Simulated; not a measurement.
# NaGaB: from a guess to a relaxed structure, part 2 of 2

Aim: relax a trial structure of NaGaB and see where it ends.

DFT PBE, scalar-relativistic, plane waves, PAW.

### 4 Relaxation on the finer mesh

The end of the coarse run is made exact in the group found at a tolerance of 0.06 Å and reduced to its primitive cell.

input.yaml

```yaml
crystal:
  lattice:
    - [4.526653407, 0.0, 0.0]
    - [-2.2633267035, 3.9201968446, 0.0]
    - [0.0, 0.0, 2.7843423988]
  atoms:
    - { symbol: Na, position: [0.6666666667, 0.3333333333, 0.0] }
    - { symbol: Ga, position: [0.3333333333, 0.6666666667, 0.0] }
    - { symbol: B, position: [0.0, 0.0, 0.5] }
basis:
  ecutwfc: 420
kpoints:
  mp_grid: { grid: [12, 12, 16] }
hamiltonian:
  xc: pbe
scf:
  occupations: { method: gaussian, width: 0.1 }
output:
  forces: true
  stress: true
  eigenvalues: true
relax:
  adjacent_minimum: "off"
  f_tol: 0.01
  max_steps: 80
  cell: { stress_tol: 0.05 }
```

Started as:

```console
$ dft run input.yaml --threads 1 --pin off --max-ram 2560MiB --backend cpu --events-out ev --progress --plain --runs-dir out
```

Standard output:

```text
Warning: RAYON_NUM_THREADS=1 ignored (pool sized by the plan → 1); use --threads N
Engine: dft, x86_64-unknown-linux-gnu
Pseudopotentials: kind: paw
Pseudopotential: Na, paw, valence charge 9, recommended cutoff 420 eV (normal), Na.paw
Pseudopotential: Ga, paw, valence charge 13, recommended cutoff 420 eV (normal), Ga.paw
Pseudopotential: B, paw, valence charge 3, recommended cutoff 420 eV (normal), B.paw
Functional definition: PBE
  parameter kappa = 0.804
  parameter beta = 0.06672455060314922
  exchange = pbe_x(kappa = kappa, mu = beta*pi^2/3)
  correlation = pbe_c(beta = beta)
Crystal: 3 atoms, lattice volume = 49.409 Å³
Basis set: ecut = 420 eV, 951 PW (Γ), exchange–correlation on 64×64×40 points (8 copies of the dense FFT grid, shifted against one another)
Bands: 17, of which v1, the nominal top of the filled ones, is band 13 counted from 1 (12 counted from 0)
Symmetry: 12 space group operations
Space group: P-6m2 (ITA 187), of the structure as read, at distance tolerance 3.7e-5 Å
k-points: 171 of 2304 (time reversal used)
Non-local potential: Na, projectors of the file, l = 0: 3, l = 1: 2, l = 2: 1
Non-local potential: Ga, projectors of the file, l = 0: 2, l = 1: 2, l = 2: 3, l = 3: 1
Non-local potential: B, projectors of the file, l = 0: 2, l = 1: 2, l = 2: 1
PAW form: soft (Blöchl's): semilocal exchange-correlation on the pseudo side does not see the compensation charge
PAW one-centre angular grid: Na, 110 points (default); XC on 64 Gauss nodes
PAW one-centre angular grid: Ga, 590 points (default); XC on 64 Gauss nodes
PAW one-centre angular grid: B, 110 points (default); XC on 64 Gauss nodes
Initial density: superposition of atomic densities (neutral atoms: chi_scale 0, normalization atom), corrected by the library's trained network
Initial wavefunctions: pseudopotential atomic-orbital guess
Functional: x = pbe(κ = 0.804, μ = 0.2195149727645171), c = pbe(β = 0.06672455060314922)
SCF iter   1: F=—  HF=-5421.822852 eV  |F-HF|=—  |Δ(HF+E_count)|=         —  Δρ=1.81e-3  dr2=2.32e-3  ethr=1.77e-3  ⟨swp⟩=5.6  Hψ=13749  notcnv=0
preconditioner: auto → none  [metal: Δε(μ)=0.008 eV  Ē_g=17.505 eV  σ=0.100 eV  W_gap=0.05  n_scr=8 (ndim 8)  ℏωp=25.3 eV  f_vac=0.000  D(μ)=1.71/eV (n_scr^D=8)  sad-step TF]
SCF iter   2: F=—  HF=-5421.822477 eV  |F-HF|=—  |Δ(HF+E_count)|=   3.75e-4  Δρ=1.13e-3  dr2=1.22e-3  ethr=9.28e-6  ⟨swp⟩=2.7  Hψ=6174  notcnv=0
SCF iter   3: F=—  HF=-5421.822411 eV  |F-HF|=—  |Δ(HF+E_count)|=   6.59e-5  Δρ=6.33e-4  dr2=1.47e-4  ethr=4.90e-6  ⟨swp⟩=2.0  Hψ=4312  notcnv=0  defer=1
SCF iter   4: F=—  HF=-5421.822324 eV  |F-HF|=—  |Δ(HF+E_count)|=   8.71e-5  Δρ=1.54e-4  dr2=6.82e-6  ethr=5.87e-7  ⟨swp⟩=2.0  Hψ=4303  notcnv=0  defer=1
SCF iter   5: F=—  HF=-5421.822276 eV  |F-HF|=—  |Δ(HF+E_count)|=   4.81e-5  Δρ=4.69e-5  dr2=7.10e-7  ethr=2.73e-8  ⟨swp⟩=2.5  Hψ=4991  notcnv=0  defer=1
SCF iter   6: F=-5421.822277 eV  HF=-5421.822277 eV  |F-HF|=1.31e-7  |Δ(HF+E_count)|=   8.16e-7  Δρ=2.13e-5  dr2=9.28e-8  ethr=4.00e-10  ⟨swp⟩=5.5  Hψ=13070  notcnv=0
SCF 1 converged in 6 iterations: F = -5421.822277 eV  dr2 = 9.28e-8
relax step   1: F+E_penalty+E_count = -5421.82227667 eV  Δ(F+E_penalty+E_count) = +0.000e0 eV  max|allowed force component| = 1.619e-16 eV/Å  Δτ_max = 0.0000 Å  P = +0.095 GPa  Ω = 49.409 Å³  (6 SCF iters, dr2 threshold 1.00e-7 eV, accepted)
Crystal: 3 atoms, lattice volume = 48.905 Å³
Basis set: ecut = 420 eV, 939 PW (Γ), exchange–correlation on 64×64×40 points (8 copies of the dense FFT grid, shifted against one another)
Initial density: handed on by an earlier stage of this run
Initial wavefunctions: those handed on with the density
iter 1 solved again at ethr=1.28e-5 eV; its pass at ethr=3.10e-3 eV (dr2=3.20e-3 eV) is discarded
SCF iter   1: F=—  HF=-5421.891659 eV  |F-HF|=—  |Δ(HF+E_count)|=         —  Δρ=2.25e-3  dr2=3.39e-3  ethr=1.28e-5  ⟨swp⟩=2.0  Hψ=20368  notcnv=0
preconditioner: auto → none  [metal: Δε(μ)=0.021 eV  Ē_g=17.538 eV  σ=0.100 eV  W_gap=0.12  n_scr=8 (ndim 8)  ℏωp=25.5 eV  f_vac=0.000  D(μ)=1.13/eV (n_scr^D=6)]
SCF iter   2: F=—  HF=-5421.890961 eV  |F-HF|=—  |Δ(HF+E_count)|=   6.98e-4  Δρ=9.52e-4  dr2=4.71e-4  ethr=1.28e-5  ⟨swp⟩=1.1  Hψ=2927  notcnv=0
SCF iter   3: F=—  HF=-5421.890915 eV  |F-HF|=—  |Δ(HF+E_count)|=   4.52e-5  Δρ=1.19e-4  dr2=6.16e-6  ethr=1.88e-6  ⟨swp⟩=2.0  Hψ=3478  notcnv=0
SCF iter   4: F=—  HF=-5421.890885 eV  |F-HF|=—  |Δ(HF+E_count)|=   3.06e-5  Δρ=8.00e-5  dr2=1.94e-6  ethr=2.46e-8  ⟨swp⟩=2.5  Hψ=5086  notcnv=0
iter 5 did not close the SCF: its close was put off for the readings that it lacked (scf_convergence_deferred on its scf_iter line)
SCF iter   5: F=-5421.890884 eV  HF=-5421.890884 eV  |F-HF|=1.47e-8  |Δ(HF+E_count)|=   1.22e-6  Δρ=1.37e-5  dr2=8.34e-8  ethr=7.77e-9  ⟨swp⟩=2.1  Hψ=4364  notcnv=0
SCF iter   6: F=-5421.890884 eV  HF=-5421.890884 eV  |F-HF|=6.37e-9  |Δ(HF+E_count)|=   2.76e-8  Δρ=4.29e-6  dr2=1.21e-8  ethr=3.33e-10  ⟨swp⟩=3.0  Hψ=11938  notcnv=0
SCF 2 converged in 6 iterations: F = -5421.890884 eV  dr2 = 1.21e-8
relax step   2: F+E_penalty+E_count = -5421.89088359 eV  Δ(F+E_penalty+E_count) = -6.861e-2 eV  max|allowed force component| = 5.860e-17 eV/Å  Δτ_max = 0.0000 Å  P = +0.299 GPa  Ω = 48.905 Å³  energy of the carried Pulay correction = +2.059e-4 eV  (6 SCF iters, dr2 threshold 3.00e-7 eV, accepted)
Crystal: 3 atoms, lattice volume = 48.735 Å³
iter 1 solved again at ethr=2.84e-5 eV; its pass at ethr=3.10e-3 eV (dr2=7.09e-3 eV) is discarded
SCF iter   1: F=—  HF=-5421.941462 eV  |F-HF|=—  |Δ(HF+E_count)|=         —  Δρ=3.61e-3  dr2=7.12e-3  ethr=2.84e-5  ⟨swp⟩=2.1  Hψ=23008  notcnv=0
preconditioner: auto → none  [metal: Δε(μ)=0.024 eV  Ē_g=17.664 eV  σ=0.100 eV  W_gap=0.13  n_scr=6 (ndim 8)  ℏωp=25.5 eV  f_vac=0.000  D(μ)=0.89/eV (n_scr^D=6)]
SCF iter   2: F=—  HF=-5421.940050 eV  |F-HF|=—  |Δ(HF+E_count)|=   1.41e-3  Δρ=1.58e-3  dr2=1.18e-3  ethr=2.84e-5  ⟨swp⟩=1.1  Hψ=2935  notcnv=0
SCF iter   3: F=—  HF=-5421.939929 eV  |F-HF|=—  |Δ(HF+E_count)|=   1.21e-4  Δρ=1.66e-4  dr2=1.72e-5  ethr=4.72e-6  ⟨swp⟩=2.0  Hψ=3600  notcnv=0
SCF iter   4: F=—  HF=-5421.939938 eV  |F-HF|=—  |Δ(HF+E_count)|=   9.29e-6  Δρ=1.39e-4  dr2=5.57e-6  ethr=6.89e-8  ⟨swp⟩=3.0  Hψ=5924  notcnv=0
SCF iter   5: F=—  HF=-5421.939935 eV  |F-HF|=—  |Δ(HF+E_count)|=   3.60e-6  Δρ=2.57e-5  dr2=3.86e-7  ethr=2.23e-8  ⟨swp⟩=3.3  Hψ=5057  notcnv=0
SCF iter   6: F=-5421.939935 eV  HF=-5421.939935 eV  |F-HF|=2.71e-8  |Δ(HF+E_count)|=   9.44e-9  Δρ=1.01e-5  dr2=5.33e-8  ethr=1.20e-9  ⟨swp⟩=7.3  Hψ=16074  notcnv=0
SCF 3 converged in 6 iterations: F = -5421.939935 eV  dr2 = 5.33e-8
relax step   3: F+E_penalty+E_count = -5421.93993476 eV  Δ(F+E_penalty+E_count) = -4.905e-2 eV  max|allowed force component| = 2.105e-16 eV/Å  Δτ_max = 0.0000 Å  P = +0.590 GPa  Ω = 48.735 Å³  energy of the carried Pulay correction = +3.313e-4 eV  (6 SCF iters, dr2 threshold 3.00e-7 eV, accepted)
[... 11 lines left out ...]
relax step   4: F+E_penalty+E_count = -5421.93979654 eV  Δ(F+E_penalty+E_count) = +1.382e-4 eV  max|allowed force component| = 1.203e-16 eV/Å  Δτ_max = 0.0000 Å  P = -0.198 GPa  Ω = 49.809 Å³  energy of the carried Pulay correction = +3.228e-5 eV  (6 SCF iters, dr2 threshold 3.00e-7 eV, accepted)
[... 12 lines left out ...]
relax step   5: F+E_penalty+E_count = -5421.94131237 eV  Δ(F+E_penalty+E_count) = -1.516e-3 eV  max|allowed force component| = 1.141e-16 eV/Å  Δτ_max = 0.0000 Å  P = -0.186 GPa  Ω = 49.697 Å³  energy of the carried Pulay correction = +5.284e-5 eV  (6 SCF iters, dr2 threshold 3.00e-7 eV, accepted)
[... 12 lines left out ...]
relax step   6: F+E_penalty+E_count = -5421.94152851 eV  Δ(F+E_penalty+E_count) = -2.161e-4 eV  max|allowed force component| = 3.670e-16 eV/Å  Δτ_max = 0.0000 Å  P = +0.145 GPa  Ω = 49.299 Å³  energy of the carried Pulay correction = +1.708e-4 eV  (6 SCF iters, dr2 threshold 3.00e-7 eV, accepted)
[... 12 lines left out ...]
relax step   7: F+E_penalty+E_count = -5421.94155928 eV  Δ(F+E_penalty+E_count) = -3.076e-5 eV  max|allowed force component| = 3.608e-16 eV/Å  Δτ_max = 0.0000 Å  P = +0.007 GPa  Ω = 49.468 Å³  energy of the carried Pulay correction = +1.214e-4 eV  (6 SCF iters, dr2 threshold 7.61e-8 eV, accepted)
Basis set: ecut = 420 eV, 951 PW (Γ), exchange–correlation on 64×64×36 points (8 copies of the dense FFT grid, shifted against one another)
Initial wavefunctions: pseudopotential atomic-orbital guess (no wavefunctions were taken with the density)
iter 1 solved again at ethr=7.71e-8 eV; its pass at ethr=3.10e-3 eV (dr2=1.93e-5 eV) is discarded
SCF iter   1: F=—  HF=-5421.940343 eV  |F-HF|=—  |Δ(HF+E_count)|=         —  Δρ=7.07e-4  dr2=6.49e-6  ethr=7.71e-8  ⟨swp⟩=2.8  Hψ=20383  notcnv=0
preconditioner: auto → none  [metal: Δε(μ)=0.023 eV  Ē_g=17.617 eV  σ=0.100 eV  W_gap=0.13  n_scr=6 (ndim 8)  ℏωp=25.3 eV  f_vac=0.000  D(μ)=0.95/eV (n_scr^D=6)]
SCF iter   2: F=—  HF=-5421.941618 eV  |F-HF|=—  |Δ(HF+E_count)|=   1.27e-3  Δρ=3.54e-4  dr2=1.56e-6  ethr=2.59e-8  ⟨swp⟩=2.1  Hψ=3649  notcnv=0
SCF iter   3: F=—  HF=-5421.942027 eV  |F-HF|=—  |Δ(HF+E_count)|=   4.09e-4  Δρ=4.19e-5  dr2=9.21e-8  ethr=6.23e-9  ⟨swp⟩=2.0  Hψ=4769  notcnv=0
SCF iter   4: F=—  HF=-5421.942032 eV  |F-HF|=—  |Δ(HF+E_count)|=   5.15e-6  Δρ=8.48e-6  dr2=8.17e-9  ethr=3.68e-10  ⟨swp⟩=2.0  Hψ=4371  notcnv=0
SCF iter   5: F=—  HF=-5421.942032 eV  |F-HF|=—  |Δ(HF+E_count)|=   1.27e-7  Δρ=2.02e-6  dr2=4.00e-10  ethr=3.27e-11  ⟨swp⟩=2.0  Hψ=4315  notcnv=0
SCF iter   6: F=-5421.942032 eV  HF=-5421.942032 eV  |F-HF|=1.26e-10  |Δ(HF+E_count)|=   9.51e-9  Δρ=3.10e-7  dr2=1.99e-11  ethr=1.00e-12  ⟨swp⟩=4.0  Hψ=14730  notcnv=0
SCF 8 converged in 6 iterations: F = -5421.942032 eV  dr2 = 1.99e-11
relax step   8: F+E_penalty+E_count = -5421.94203246 eV  Δ(F+E_penalty+E_count) = -4.732e-4 eV  max|allowed force component| = 3.608e-16 eV/Å  Δτ_max = 0.0000 Å  P = +0.021 GPa  Ω = 49.468 Å³  stress off target by 3.67e-2 GPa  SCF on the basis re-selected at this cell (its energy is not comparable with the rows above)  (6 SCF iters)
basis re-selected at this cell: Δ(F+E_penalty+E_count) = -4.732e-4 eV, ΔP = +0.014 GPa vs the last step (what re-selecting the basis moved, of the pressure what is left beyond the Pulay correction that the steps carried, after the strain that the cell walked since its last selection, with what the two solves' SCF thresholds leave and, on support functions, any second-order correction that the steps lacked; it is no measure of the basis error at this ecutwfc). The dense FFT grid was sized anew with the basis: this SCF ran on 32×32×18 points, the steps before it on 32×32×20, so part of this shift can come from that change (see relax.cell in the input reference). This SCF's stress stands 3.67e-2 GPa from its target on what of the cell is left free (relax.cell.stress_tol is 5.00e-2 GPa) and its largest allowed force component is 3.61e-16 eV/Å (relax.f_tol is 1.00e-2 eV/Å): within both
SCF converged after 6 iterations
Free energy (F): -5421.942032 eV
Harris-Foulkes:  -5421.942032 eV  (|F-HF|=1.26e-10)
Internal energy: -5421.937296 eV  (E = F + TS)
E sigma→0 (E₀):  -5421.939664 eV
Entropy (-TS):   -0.004737 eV (-1.579 meV/atom)
Fermi energy:    6.851725 eV
--- Per-component energies (eV) ---
  E_band       = -259.530849
  E_kinetic    = 272.221662
  E_local      = -3335.892959  (includes V_loc(G=0)·N_el)
  E_nonlocal   = 551.439032
  E_hartree    = 1420.282455
  E_xc         = -137.427463
  E_vxc        = -142.303231  (∫ρ·V_xc dr)
  E_paw        = -2325.688015  (= ΣΔE_a)
  E_vpaw       = -445.560157  (= ΣTr[D̂ρ^β])
  E_aug_tail   = -0.000147  (compensation charges beyond the density's cutoff)
  E_ewald      = -1866.871859
  E_smearing   = -0.004737  (= −TS)
  E_closure    = 0.000000  (closes the sum)
  Σ components = -5421.942032   (vs F -5421.942032, Δ=0.00e0)
--- Forces (eV/Å), atoms counted from 1 ---
  atom   1  Na     0.00000000    -0.00000000     0.00000000
  atom   2  Ga    -0.00000000     0.00000000     0.00000000
  atom   3  B      0.00000000    -0.00000000     0.00000000
  max |Σ_I F_I| component: 2.50e-16 eV/Å
--- Stress (GPa, compression-positive) ---
        0.036726       0.000000       0.000000
        0.000000       0.036726       0.000000
        0.000000       0.000000      -0.009385
  P = ⅓ Tr σ = 0.0214 GPa (0.214 kbar)
--- Band table (eV; the first three rows and the last of 171) ---
  k-point 0: bands = ["-45.9943", "-17.8928", "-17.8928", "-17.7141", "-8.4098", "-8.0709", "-8.0709", "-7.8643", "-7.8643", "-2.8837", "2.9955", "5.0680", "5.0680", "7.8264", "7.8264", "10.9874", "13.8186"]
  k-point 1: bands = ["-45.9917", "-17.8898", "-17.8898", "-17.7355", "-8.3838", "-8.0691", "-8.0691", "-7.8765", "-7.8765", "-2.7986", "3.0650", "5.1549", "5.1549", "7.9043", "7.9043", "11.0686", "13.3676"]
  k-point 2: bands = ["-45.9841", "-17.8812", "-17.8812", "-17.7963", "-8.3101", "-8.0639", "-8.0639", "-7.9111", "-7.9111", "-2.5425", "3.2745", "5.4129", "5.4129", "8.1366", "8.1366", "11.2676", "12.2561"]
  k-point 170: bands = ["-45.9243", "-18.2606", "-17.8151", "-17.8144", "-8.1761", "-8.1737", "-8.0248", "-8.0237", "-7.7400", "3.8530", "4.4192", "4.5285", "4.9515", "7.6039", "9.2487", "10.5736", "12.6405"]
--- Relaxed structure (7 steps of the walk, 7 accepted, 1 SCFs on fresh bases) ---
  F+E_penalty+E_count = -5421.94203246 eV   max|allowed force component| = 3.608e-16 eV/Å   (the final SCF, on the basis selected at the relaxed cell)
  cell:  # Å, volume = 49.4676 Å³
    - [4.742114531527296, -1.0136869545385269e-32, 0.0]
    - [-2.371057265763648, 4.10679165195798, 0.0]
    - [0.0, 0.0, 2.5400701509251964]
  atoms:
    - { symbol: Na, position: [0.6666666666666666, 0.3333333333333333, 0.0] }
    - { symbol: Ga, position: [0.3333333333333333, 0.6666666666666666, 0.0] }
    - { symbol: B, position: [1.1218224894971811e-32, 2.202044013957719e-32, 0.5] }
```

Wall time 4.2 min (1 thread of Intel Xeon at 2.50GHz (Skylake/Cascade Lake), shared host); peak memory 0.49 GiB.

The steps of the relaxation:

```csv
step,energy from step 1 (eV/cell),largest force component (eV/Å),pressure (GPa),volume (Å³)
1,0.0000,0.0000,0.10,49.41
2,-0.0686,0.0000,0.30,48.91
3,-0.1177,0.0000,0.59,48.74
4,-0.1175,0.0000,-0.20,49.81
5,-0.1190,0.0000,-0.19,49.70
6,-0.1193,0.0000,0.15,49.30
7,-0.1193,0.0000,0.01,49.47
8,-0.1198,0.0000,0.02,49.47
```

Step 1 is the start. Step 8 repeats the geometry before it on a plane-wave basis chosen anew for that cell, so its energy need not be comparable with the rows above.

|  | before | after | change |
| --- | --- | --- | --- |
| a (Å) | 4.527 | 4.742 | +4.8 % |
| b (Å) | 4.527 | 4.742 | +4.8 % |
| c (Å) | 2.784 | 2.540 | -8.8 % |
| volume (Å³/atom) | 16.47 | 16.49 | +0.1 % |
| shortest distance (Å) | 2.613 | 2.540 | -2.8 % |
| space group (0.01 Å) | P-6m2 | P-6m2 | same |

The run keeps the 12 symmetry operations of the start, so it could not have lowered the symmetry.

### 5 Outcome

This closing draws on all 2 parts. Changes of volume or cell count from the first structure of part 1.

```
                              quantity                                                                       value
symmetry at the end (tolerance 0.05 Å)                                                 space group P-6m2 (No. 187)
                     conventional cell  a = 4.742 Å, b = 4.742 Å, c = 2.540 Å, α = 90.00°, β = 90.00°, γ = 120.00°
                                volume                                                               16.49 Å³/atom
              energy over the elements                                                               +1.14 eV/atom
                       gap on the mesh                                                                none (metal)
```

The space group P-6m2 (No. 187) is kept, and the volume per atom grows by 7.6 % from the first guess. The formation energy is positive, so the separate elements lie lower. No finished test with a distortion of lower symmetry is shown, so the end may be a saddle point.
